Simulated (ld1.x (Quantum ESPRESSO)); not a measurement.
# Pseudopotential generation for magnesium: PAW, PBEsol

Aim: build the potential from the settings below, then test how well it stands in for the atom: other configurations, scattering, ghost states and the plane-wave cutoff that it needs.

Method: ld1.x (Quantum ESPRESSO) 7.5, PBEsol, scalar-relativistic.

**1. Settings**

Typed settings, in words:

```
element                 : magnesium (Mg, Z = 12)
type                    : PAW
frozen core             : [He] 2s2
valence charge          : 8
reference configuration : 2p6 3s0 3p0 (charge +2)
partial waves           : 3s (bound, empty): rcut 1.35, rcutus 1.70 bohr; 3s channel at -0.85 Ry: rcut 1.35, rcutus 1.70 bohr; 2p (bound): rcut 1.00, rcutus 1.15 bohr; 3p (bound, empty): rcut 1.00, rcutus 1.15 bohr; 3d channel at 0.45 Ry: rcut 1.40, rcutus 1.80 bohr; 3d channel at 1.35 Ry: rcut 1.40, rcutus 1.80 bohr
local potential         : all-electron potential smoothed inside 1.70 bohr (lloc = -1)
core correction         : Bessel-smoothed model core, default radius (core density twice the valence density)
augmentation charge     : PSQ, inside the norm-conserving radii
```

The outer shells as boxes (Hund's rule for the drawing; the calculation is spin-unpolarised):

```
[He] core
2s [↑↓]
2p [↑↓][↑↓][↑↓]
3s [  ]
3p [  ][  ][  ]
```

An earlier all-electron run gives the scale for the radii.

All-electron outer shells of the reference configuration (PBEsol, scalar-relativistic, ld1.x):

```tsv
shell	level (eV)	outermost node (bohr)	outermost maximum (bohr)
2p	-66.58	–	0.48
3s	-18.04	0.88	2.15
3p	-12.72	0.91	2.50
3d	-7.01	–	3.46
4f	-3.44	–	7.79
```

**2. The generation run**

The input, Mg.in:

```
 &input
   title='Mg', zed=12., rel=1, dft='PBESOL', iswitch=3,
   config='[Ne] 3s0 3p0 3d-2',
   nld=3, rlderiv=1.95, eminld=-7.0, emaxld=5.0, deld=0.02
 /
 &inputp
   pseudotype=3, lpaw=.true., tm=.true., lloc=-1, rcloc=1.70,
   nlcc=.true., new_core_ps=.true.,
   which_augfun='PSQ', rmatch_augfun_nc=.true.,
   file_pseudopw='Mg.UPF', file_wfcaegen='ae.wfc', file_wfcncgen='nc.wfc', file_beta='beta', file_chi='chi', file_wfcusgen='us.wfc'
 /
6
3S  1  0   0.00   0.00  1.35  1.70  0.0
3S  1  0   0.00  -0.85  1.35  1.70  0.0
2P  2  1   6.00   0.00  1.00  1.15  0.0
3P  3  1   0.00   0.00  1.00  1.15  0.0
3D  3  2  -2.00   0.45  1.40  1.80  0.0
3D  3  2  -2.00   1.35  1.40  1.80  0.0
 &test
   configts(1)='2p6 3s0 3p0'
 /
```

Started as:

```sh
ld1.x < Mg.in > Mg.out
```

What the program wrote to Mg.out (without the banner and most projector matrices):

```text
     Program LD1 v.7.5
     --------------------------- All-electron run ----------------------------

     Mg
     scalar relativistic calculation

     atomic number is 12.00
     dft =PBESOL   lsd =0 sic =0 latt =0  beta=0.20 tr2=1.0E-14
     Exchange-correlation= PBESOL
                           (   1   4  10   8   0   0   0)
     mesh =1129 r(mesh) = 100.99726 a.u. xmin = -7.00 dx = 0.01250
     1 Ry =  13.60569312 eV, c = 137.03599908

     n l     nl                  e(Ry)          e(Ha)          e(eV)
     1 0     1S 1( 2.00)       -93.8659       -46.9330     -1277.1108
     2 0     2S 1( 2.00)        -7.3246        -3.6623       -99.6565
     2 1     2P 1( 6.00)        -4.8932        -2.4466       -66.5760
     3 0     3S 1( 0.00)        -1.3258        -0.6629       -18.0389
     3 1     3P 1( 0.00)        -0.9349        -0.4675       -12.7205

     final scf error:  5.5E-15 reached in  37 iterations

     Etot =    -398.010118 Ry,    -199.005059 Ha,   -5415.203532 eV

     Ekin =     398.418342 Ry,     199.209171 Ha,    5420.757698 eV
     Encl =    -941.084016 Ry,    -470.542008 Ha,  -12804.100326 eV
     Eh   =     175.670350 Ry,      87.835175 Ha,    2390.116867 eV
     Exc  =     -31.014794 Ry,     -15.507397 Ha,    -421.977771 eV

     normalization and overlap integrals

     s(1S/1S) =  1.000000  <r> =   0.1308  <r2> =    0.0231  r(max) =   0.0854
     s(2S/2S) =  1.000000  <r> =   0.6960  <r2> =    0.5826  r(max) =   0.5502
     s(2P/2P) =  1.000000  <r> =   0.6838  <r2> =    0.5981  r(max) =   0.4796
     s(3S/3S) =  1.000000  <r> =   2.4861  <r2> =    7.0966  r(max) =   2.1492
     s(3P/3P) =  1.000000  <r> =   2.9535  <r2> =   10.1282  r(max) =   2.4970

     ------------------------ End of All-electron run ------------------------

     --------------------- Generating PAW atomic setup --------------------

      Generating local potential from pseudized AE potential:
      Matching radius rcloc =   1.7000

      Local pseudo, rcloc= 1.716 Estimated cut-off energy=     7.66 Ry

      Computing core charge for nlcc:

       r > 0.19 : true rho core
      Core charge pseudized with two Bessel functions
      Integrated core pseudo-charge :   3.55
      Wfc-us  3S rcutus= 1.716  Estimated cut-off energy=    40.66 Ry
      Wfc-us  3S rcutus= 1.716  Estimated cut-off energy=    14.39 Ry
      Wfc-us  2P rcutus= 1.150  Estimated cut-off energy=    61.77 Ry
      Wfc-us  3P rcutus= 1.150  Estimated cut-off energy=   117.64 Ry
      Wfc-us  3D rcutus= 1.804  Estimated cut-off energy=    33.75 Ry
      Wfc-us  3D rcutus= 1.804  Estimated cut-off energy=    35.50 Ry

     Required augmentation: PSQ   radius:    1.800000

     Q pseudized with Bessel functions
     Expected ecutrho=     322.0335 due to l1=  1   l2=  2

     Estimated PAW energy =  -92.708466 Ryd

     The PAW screened D coefficients
    -1.27319    -0.82774     0.00000     0.00000     0.00000     0.00000
    -0.82774     0.37069     0.00000     0.00000     0.00000     0.00000
     0.00000     0.00000    -6.09049    -1.67772     0.00000     0.00000
     0.00000     0.00000    -1.67772    -1.14139     0.00000     0.00000
     0.00000     0.00000     0.00000     0.00000    -0.08366    -0.09115
     0.00000     0.00000     0.00000     0.00000    -0.09115    -0.09590

     The PAW descreened D coefficients (US)
    -5.25959    -0.19372     0.00000     0.00000     0.00000     0.00000
    -0.19372     0.63996     0.00000     0.00000     0.00000     0.00000
     0.00000     0.00000    -3.21838    -1.49044     0.00000     0.00000
     0.00000     0.00000    -1.49044    -1.38122     0.00000     0.00000
     0.00000     0.00000     0.00000     0.00000    -0.02086     0.09766
     0.00000     0.00000     0.00000     0.00000     0.09766     0.07277

     ------------------- End of pseudopotential generation -------------------

     [... the all-electron block is printed once more ...]


     Computing logarithmic derivative in   1.95690

       Warning: n=1, l=0 expected 0 nodes, found 1
       Setting wfc to zero for this iteration
       (This warning will only be printed once per wavefunction)

       Zero norm: self consistency problem; state:  2 (l=  0, j=0.0)
     Computing logarithmic derivative in   1.95690
     Computing the partial wave expansion
     R is outside the sphere for l=    0 j= 0.00
     R is outside the sphere for l=    0 j= 0.00
     R is outside the sphere for l=    1 j= 0.00
     R is outside the sphere for l=    1 j= 0.00
     R is outside the sphere for l=    2 j= 0.00
     R is outside the sphere for l=    2 j= 0.00

     ---------------------- Testing the pseudopotential ----------------------

     Mg
     scalar relativistic calculation

     atomic number is 12.00   valence charge is  8.00
     dft = SLA  PW   PSX  PSC   lsd =0 sic =0 latt =0  beta=0.20 tr2=1.0E-14
     mesh =1129 r(mesh) = 100.99726 xmin = -7.00 dx = 0.01250

     n l     nl             e AE (Ry)        e PS (Ry)    De AE-PS (Ry)
     2 1     2P   1( 6.00)       -4.89325       -4.89324       -0.00000
     1 0     3S   1( 0.00)       -1.32584       -1.32584        0.00000
     3 1     3P   1( 0.00)       -0.93494       -0.93493       -0.00000

     eps = 2.5E-18  iter =  4

     Etot =    -398.010118 Ry,    -199.005059 Ha,   -5415.203532 eV
     Etotps =   -92.708463 Ry,     -46.354231 Ha,   -1261.362892 eV

     Ekin =      94.324702 Ry,      47.162351 Ha,    1283.352944 eV
     Encl =    -204.699471 Ry,    -102.349735 Ha,   -2785.078183 eV
     Ehrt =      48.681105 Ry,      24.340552 Ha,     662.340170 eV
     Ecxc =     -31.014798 Ry,     -15.507399 Ha,    -421.977824 eV
     (Ecc =     -11.412832 Ry,      -5.706416 Ha,    -155.279485 eV)

     ---------------------- End of pseudopotential test ----------------------
```

It took 2 s on 1 thread of Neoverse-V2, shared host. This counts the later configuration tests of the new file too.

Partial waves on a coarse radial grid (AE all-electron, PS pseudo):

| r (bohr) | 2p AE | 2p PS |
| --- | --- | --- |
| 0.090 | 0.2582 | 0.0380 |
| 0.180 | 0.6415 | 0.1451 |
| 0.270 | 0.9284 | 0.3018 |
| 0.360 | 1.0912 | 0.4804 |
| 0.450 | 1.1520 | 0.6509 |
| 0.540 | 1.1420 | 0.7873 |
| 0.630 | 1.0882 | 0.8721 |
| 0.720 | 1.0096 | 0.8998 |
| 0.810 | 0.9195 | 0.8760 |
| 0.900 | 0.8259 | 0.8145 |
| 0.990 | 0.7342 | 0.7330 |
| 1.080 | 0.6472 | 0.6473 |
| 1.170 | 0.5668 | 0.5668 |
| 1.260 | 0.4937 | 0.4937 |
| 1.350 | 0.4281 | 0.4281 |
| 1.440 | 0.3698 | 0.3698 |
| 1.530 | 0.3184 | 0.3184 |
| 1.620 | 0.2735 | 0.2735 |
| 1.710 | 0.2343 | 0.2343 |
| 1.800 | 0.2003 | 0.2003 |
| 1.890 | 0.1710 | 0.1710 |
| 1.980 | 0.1456 | 0.1456 |
| 2.070 | 0.1238 | 0.1238 |
| 2.160 | 0.1051 | 0.1051 |
| 2.250 | 0.0891 | 0.0891 |
| 2.340 | 0.0754 | 0.0754 |

**3. Testing the new file in other configurations**

The input, Mg.test.in:

```
 &input
   title='Mg', zed=12., rel=1, dft='PBESOL', iswitch=2,
   config='[Ne] 3s0 3p0 3d-2'
 /
 &test
   file_pseudo='Mg.UPF', nconf=8,
   configts(1)='2p6 3s0 3p0',
   configts(2)='2p6 3s2 3p0',
   configts(3)='2p6 3s1 3p0',
   configts(4)='2p6 3s1.5 3p0',
   configts(5)='2p5 3s2 3p0',
   configts(6)='2p6 3s0 3p1',
   configts(7)='2p6 3s1 3p1',
   configts(8)='2p6 3s0 3p2'
 /
```

Started as:

```sh
ld1.x < Mg.test.in > Mg.test.out
```

Mg.test.out, the pseudopotential blocks, each with the warnings that came before it:

```text
     Warning: n=1, l=0 expected 0 nodes, found 1
     ---------------------- Testing the pseudopotential ----------------------

     Mg
     scalar relativistic calculation

     atomic number is 12.00   valence charge is  8.00
     dft =SLA  PW   PSX  PSC   lsd =0 sic =0 latt =0  beta=0.20 tr2=1.0E-14
     mesh =1129 r(mesh) = 100.99726 xmin = -7.00 dx = 0.01250

     n l     nl             e AE (Ry)        e PS (Ry)    De AE-PS (Ry)
     2 1     2P   1( 6.00)       -4.89325       -4.89324       -0.00000
     1 0     3S   1( 0.00)       -1.32584       -1.32584        0.00000
     3 1     3P   1( 0.00)       -0.93494       -0.93493       -0.00000

     eps = 2.5E-18  iter =  4

     Etot =    -398.010118 Ry,    -199.005059 Ha,   -5415.203532 eV
     Etotps =   -92.708463 Ry,     -46.354231 Ha,   -1261.362892 eV

     Ekin =      94.324702 Ry,      47.162351 Ha,    1283.352944 eV
     Encl =    -204.699471 Ry,    -102.349735 Ha,   -2785.078183 eV
     Ehrt =      48.681105 Ry,      24.340552 Ha,     662.340170 eV
     Ecxc =     -31.014798 Ry,     -15.507399 Ha,    -421.977824 eV
     (Ecc =     -11.412832 Ry,      -5.706416 Ha,    -155.279485 eV)

     ---------------------- End of pseudopotential test ----------------------

     BEWARE! Errors in PS-KS equations
     Warning: n=2, l=1 expected 0 nodes, found 1
     ---------------------- Testing the pseudopotential ----------------------

     Mg
     [...]
     n l     nl             e AE (Ry)        e PS (Ry)    De AE-PS (Ry)
     2 1     2P   1( 6.00)       -3.42144       -4.89324        1.47181  !
     1 0     3S   1( 2.00)       -0.34392       -0.78770        0.44378  !
     3 1     3P   1( 0.00)       -0.09594       -0.12473        0.02878  !

     eps = 5.3E-15  iter = 39

     Etot =    -399.681241 Ry,    -199.840621 Ha,   -5437.940313 eV
     Etotps =   -94.283855 Ry,     -47.141928 Ha,   -1282.797198 eV
     dEtot_ae =      -1.671123 Ry
     dEtot_ps =      -1.575392 Ry,   Delta E=      -0.095730 Ry

     [...]
     ---------------------- End of pseudopotential test ----------------------

     BEWARE! Errors in PS-KS equations
     ---------------------- Testing the pseudopotential ----------------------

     Mg
     [...]
     n l     nl             e AE (Ry)        e PS (Ry)    De AE-PS (Ry)
     2 1     2P   1( 6.00)       -4.08671       -4.89324        0.80653  !
     1 0     3S   1( 1.00)       -0.83126       -0.83126        0.00000
     3 1     3P   1( 0.00)       -0.51525       -0.66982        0.15457  !

     eps = 1.0E-15  iter = 12

     Etot =    -399.099104 Ry,    -199.549552 Ha,   -5430.019939 eV
     Etotps =   -93.539723 Ry,     -46.769861 Ha,   -1272.672760 eV
     dEtot_ae =      -1.088986 Ry
     dEtot_ps =      -0.831260 Ry,   Delta E=      -0.257726 Ry

     [...]
     ---------------------- End of pseudopotential test ----------------------

     BEWARE! Errors in PS-KS equations
     ---------------------- Testing the pseudopotential ----------------------

     Mg
     [...]
     n l     nl             e AE (Ry)        e PS (Ry)    De AE-PS (Ry)
     2 1     2P   1( 6.00)       -3.73412       -4.89324        1.15912  !
     1 0     3S   1( 1.50)       -0.57941       -0.97919        0.39979  !
     3 1     3P   1( 0.00)       -0.29523       -0.38380        0.08857  !

     eps = 2.3E-15  iter = 33

     Etot =    -399.451277 Ry,    -199.725638 Ha,   -5434.811491 eV
     Etotps =   -94.177255 Ry,     -47.088627 Ha,   -1281.346827 eV
     dEtot_ae =      -1.441158 Ry
     dEtot_ps =      -1.468792 Ry,   Delta E=       0.027634 Ry

     [...]
     ---------------------- End of pseudopotential test ----------------------

     ---------------------- Testing the pseudopotential ----------------------

     Mg
     [...]
     n l     nl             e AE (Ry)        e PS (Ry)    De AE-PS (Ry)
     2 1     2P   1( 5.00)       -5.22638       -5.27687        0.05050  !
     1 0     3S   1( 2.00)       -1.04136       -1.04391        0.00255
     3 1     3P   1( 0.00)       -0.65865       -0.65995        0.00130

     eps = 7.9E-15  iter = 14

     Etot =    -395.384873 Ry,    -197.692436 Ha,   -5379.485244 eV
     Etotps =   -90.060228 Ry,     -45.030114 Ha,   -1225.331825 eV
     dEtot_ae =       2.625246 Ry
     dEtot_ps =       2.648235 Ry,   Delta E=      -0.022989 Ry

     [...]
     ---------------------- End of pseudopotential test ----------------------

     ---------------------- Testing the pseudopotential ----------------------

     Mg
     [...]
     n l     nl             e AE (Ry)        e PS (Ry)    De AE-PS (Ry)
     2 1     2P   1( 6.00)       -4.22024       -4.21794       -0.00229
     1 0     3S   1( 0.00)       -0.88680       -0.88680        0.00000
     3 1     3P   1( 1.00)       -0.56924       -0.56916       -0.00008

     eps = 1.1E-15  iter = 13

     Etot =    -398.782360 Ry,    -199.391180 Ha,   -5425.710413 eV
     Etotps =   -93.480654 Ry,     -46.740327 Ha,   -1271.869097 eV
     dEtot_ae =      -0.772241 Ry
     dEtot_ps =      -0.772192 Ry,   Delta E=      -0.000050 Ry

     [...]
     ---------------------- End of pseudopotential test ----------------------

     BEWARE! Errors in PS-KS equations
     ---------------------- Testing the pseudopotential ----------------------

     Mg
     [...]
     n l     nl             e AE (Ry)        e PS (Ry)    De AE-PS (Ry)
     2 1     2P   1( 6.00)       -3.57327       -4.54950        0.97623  !
     1 0     3S   1( 1.00)       -0.41340       -0.41340        0.00000
     3 1     3P   1( 1.00)       -0.15111       -0.30006        0.14895  !

     eps = 8.1E-15  iter = 35

     Etot =    -399.425888 Ry,    -199.712944 Ha,   -5434.466055 eV
     Etotps =   -93.510502 Ry,     -46.755251 Ha,   -1272.275194 eV
     dEtot_ae =      -1.415769 Ry
     dEtot_ps =      -0.802039 Ry,   Delta E=      -0.613730 Ry

     [...]
     ---------------------- End of pseudopotential test ----------------------

     ---------------------- Testing the pseudopotential ----------------------

     Mg
     [...]
     n l     nl             e AE (Ry)        e PS (Ry)    De AE-PS (Ry)
     2 1     2P   1( 6.00)       -3.70995       -3.70702       -0.00293
     1 0     3S   1( 0.00)       -0.46815       -0.46815        0.00000
     3 1     3P   1( 2.00)       -0.19383       -0.19380       -0.00002

     eps = 4.4E-15  iter = 16

     Etot =    -399.157493 Ry,    -199.578747 Ha,   -5430.814358 eV
     Etotps =   -93.855742 Ry,     -46.927871 Ha,   -1276.972429 eV
     dEtot_ae =      -1.147375 Ry
     dEtot_ps =      -1.147280 Ry,   Delta E=      -0.000095 Ry

     [...]
     ---------------------- End of pseudopotential test ----------------------
```

4 tests gave no usable energy difference (2p6 3s2 3p0; 2p6 3s1 3p0; 2p6 3s1.5 3p0; 2p6 3s1 3p1).

Energies count from the reference configuration 2p6 3s0 3p0; the error is all-electron less pseudo.

| valence configuration | charge | ΔE all-electron (eV) | error AE − PS (meV) |
| --- | --- | --- | --- |
| 2p5 3s2 3p0 | +1 | 35.718 | -313 |
| 2p6 3s0 3p1 | +1 | -10.507 | -0.7 |
| 2p6 3s0 3p2 | 0 | -15.611 | -1.3 |

**4. Scattering by logarithmic derivatives**

Taken from the files of the generation run. The phase is arctan(r·u′/u) with u = r·R, unwrapped, with energies in Ry. A pole is an energy at which the radial function vanishes at the test radius. The pseudo phase is shifted by a multiple of π to meet the all-electron one at the reference energy. Levels narrower than the energy grid can be missing from the poles. Left out: s, where the overlap operator is not positive , so their phases aren't trusted. The last column is the largest difference on the grid between −1 and +1 Ry.

| channel | radius (bohr) | reference (Ry) | poles AE | poles PS | window around the reference with phases within 0.05 rad (Ry) | largest difference near zero (rad) |
| --- | --- | --- | --- | --- | --- | --- |
| p | 1.96 | -0.93 | -4.81, 3.80 | -4.81, 3.84 | the whole range | 0.001 |
| d | 1.96 | 0.45 | 3.46 | 3.46 | the whole range | 0.000 |

Phases (rad) along the scan:

| E (Ry) | p AE | p PS | d AE | d PS |
| --- | --- | --- | --- | --- |
| -7.00 | 1.337 | 1.337 | 1.369 | 1.369 |
| -6.48 | 1.319 | 1.319 | 1.360 | 1.360 |
| -5.96 | 1.292 | 1.292 | 1.350 | 1.350 |
| -5.44 | 1.230 | 1.230 | 1.339 | 1.339 |
| -4.92 | -1.071 | -1.072 | 1.326 | 1.326 |
| -4.40 | -1.778 | -1.778 | 1.310 | 1.310 |
| -3.88 | -1.840 | -1.840 | 1.292 | 1.292 |
| -3.36 | -1.885 | -1.885 | 1.268 | 1.268 |
| -2.84 | -1.935 | -1.935 | 1.239 | 1.239 |
| -2.32 | -1.999 | -1.999 | 1.199 | 1.199 |
| -1.80 | -2.093 | -2.093 | 1.145 | 1.145 |
| -1.28 | -2.247 | -2.247 | 1.062 | 1.062 |
| -0.76 | -2.534 | -2.534 | 0.925 | 0.925 |
| -0.24 | -3.086 | -3.085 | 0.663 | 0.663 |
| 0.28 | -3.759 | -3.758 | 0.118 | 0.118 |
| 0.80 | -4.172 | -4.171 | -0.626 | -0.626 |
| 1.32 | -4.385 | -4.383 | -1.080 | -1.080 |
| 1.84 | -4.506 | -4.505 | -1.300 | -1.300 |
| 2.36 | -4.584 | -4.583 | -1.424 | -1.424 |
| 2.88 | -4.640 | -4.639 | -1.505 | -1.505 |
| 3.40 | -4.684 | -4.682 | -1.565 | -1.565 |
| 3.92 | -4.720 | -4.718 | -1.615 | -1.614 |
| 4.44 | -4.753 | -4.750 | -1.661 | -1.660 |
| 4.96 | -4.784 | -4.779 | -1.708 | -1.706 |

**5. Cutoff and ghost test in a Bessel basis**

This step uses the generator's waves and projectors in a separate script. Basis: spherical Bessel functions vanishing at 20 bohr, q² up to the cutoff; potential fixed at the reference.

No cutoffs are read. The overlap operator is not positive in s (lowest eigenvalue -0.004), so the test is not defined there. The ghost test is not conclusive.

**6. Results**

| quantity | value |
| --- | --- |
| cutoffs | not determined |
| bound ghosts | not determined |
| largest test error (AE − PS) | -313 meV, for 2p5 3s2 3p0 (4 tests unsolved) |
| largest phase difference near zero energy, channels read | 0.001 rad |
| lowest eigenvalue of the overlap (Bessel basis) | -0.004 (s) |
| density cutoff estimated by the generator | 322 Ry |

The overlap operator is not positive definite in s, so a plane-wave run would break down once the basis is large enough. The worst unpolarised test, 2p5 3s2 3p0, is off by 313 meV on 35.7 eV; by total energies transferability rates as poor. Of the tests 4 gave no usable energy difference, which is a warning in itself. No cutoffs are read. Ghosts could not be judged. Near zero energy the phases of the channels with partial waves that could be evaluated agree within 0.001 rad.
